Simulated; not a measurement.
# FePt3 (P4/mmm): equation of state

An exercise on one series of results from a longer session: the logs are not shown, and one member is left open.

Computed with an electronic-structure code (DFT r²SCAN, scalar-relativistic, plane waves, PAW, unless a step's input says otherwise).

## Starting point

Symmetry: P4/mmm, No. 123, tetragonal system. Conventional cell: a = 3.901 Å, b = 3.901 Å, c = 3.851 Å, α = 90.00°, β = 90.00°, γ = 90.00°. Around Fe (site symmetry 4/mmm) lie 12 Pt at 2.74 to 2.76 Å. Pt (site symmetry mmm) is surrounded by 4 Fe at 2.74 Å and 8 Pt at 2.74 to 2.76 Å. Pt (site symmetry 4/mmm) is surrounded by 8 Pt at 2.74 Å and 4 Fe at 2.76 Å.

As a file:

```cif
data_structure
_symmetry_space_group_name_H-M 'P 1'
_symmetry_Int_Tables_number 1
_cell_length_a 3.9008
_cell_length_b 3.9008
_cell_length_c 7.7020
_cell_angle_alpha 90.000
_cell_angle_beta 90.000
_cell_angle_gamma 90.000
_cell_volume 117.20
loop_
_atom_site_label
_atom_site_type_symbol
_atom_site_fract_x
_atom_site_fract_y
_atom_site_fract_z
_atom_site_occupancy
Fe1 Fe 0.00000 0.00000 0.00000 1
Pt1 Pt 0.00000 0.50000 0.25000 1
Pt2 Pt 0.50000 0.00000 0.25000 1
Pt3 Pt 0.50000 0.50000 0.00000 1
Fe2 Fe 0.00000 0.00000 0.50000 1
Pt4 Pt 0.00000 0.50000 0.75000 1
Pt5 Pt 0.50000 0.00000 0.75000 1
Pt6 Pt 0.50000 0.50000 0.50000 1
```

This cell comes from an earlier session at r²SCAN: 14.649 Å³/atom at -0.02 GPa, on a 10×10×6 mesh. The large moments point both ways and cancel.

Volume factors to run: 0.980, 1.020, 0.960, 1.040.

Set-up of the first run:

The input, input.yaml:

```yaml
crystal:
  lattice:
    - [3.8746098618, 0.0, 0.0]
    - [0.0, 3.8746098618, 0.0]
    - [0.0, 0.0, 7.6503140038]
  atoms:
    - { symbol: Fe, position: [0.0, 0.0, 0.0], spin: 3.97 }
    - { symbol: Pt, position: [0.0, 0.5, 0.2499999589] }
    - { symbol: Pt, position: [0.5, 0.0, 0.2499999589] }
    - { symbol: Pt, position: [0.5, 0.5, 0.0] }
    - { symbol: Fe, position: [0.0, 0.0, 0.5], spin: -3.97 }
    - { symbol: Pt, position: [0.0, 0.5, 0.7500000411] }
    - { symbol: Pt, position: [0.5, 0.0, 0.7500000411] }
    - { symbol: Pt, position: [0.5, 0.5, 0.5] }
basis:
  ecutwfc: 500
  ecutrho_ratio: 4
kpoints:
  mp_grid: { grid: [10, 10, 6] }
hamiltonian:
  xc: r2scan
scf:
  occupations: { method: gaussian, width: 0.05 }
output:
  forces: true
  stress: true
  eigenvalues: true
  populations: true
magnetization:
  spin_polarized: true
relax:
  f_tol: 0.01
  max_steps: 40
  cell: { stress_tol: 0.1, fix: [volume] }
```

Command:

```console
> dft run input.yaml --threads 4 --pin off --max-ram 10240MiB --backend cpu --events-out ev --progress --plain --runs-dir out
```

Steps of the session up to this table: Scaling the volume by 0.980; At 1.020 of the relaxed volume; Volume × 0.960; Volume × 1.040.

One table of the session follows, with a row left open; its other results are not shown here.

It belongs to the step «The fit». 

| volume (Å³/atom) | energy (meV/atom) | pressure (GPa) | moment of atom 1 (μB) |
| --- | --- | --- | --- |
| 14.063 | 19.71 | 11.27 | 3.56 |
| 14.356 | ? | ? | ? |
| 14.649 | 0.00 | -0.02 | 3.61 |
| 14.942 | 4.42 | -4.71 | 3.63 |
| 15.235 | 16.91 | -8.86 | 3.66 |

**Question.** Estimate the row for volume (Å³/atom) = 14.356.

Worked estimate for «energy (meV/atom)». A straight line through the neighbours (14.063, 19.71) and (14.649, 0.00) gives 19.71 + (0.00 − 19.71) × (14.356 − 14.063) / (14.649 − 14.063) = 9.86; a parabola fitted to 3 rows on both sides gives 5.10.

The run gave: energy (meV/atom): 4.70; pressure (GPa): 5.28; moment of atom 1 (μB): 3.59. In «energy (meV/atom)» the line misses by +5.16 and the parabola by +0.40.

Limits of these values: Warnings in the runs' records: anti translation declined, stability check not made.

Timing: 5 of the runs behind this (inputs of 8 atoms) took 6.9 to 8.8 min of wall time each (median 7.7 min), on 4 threads of AMD EPYC (Zen 3). The hosts were shared with other jobs. The program was a development build.
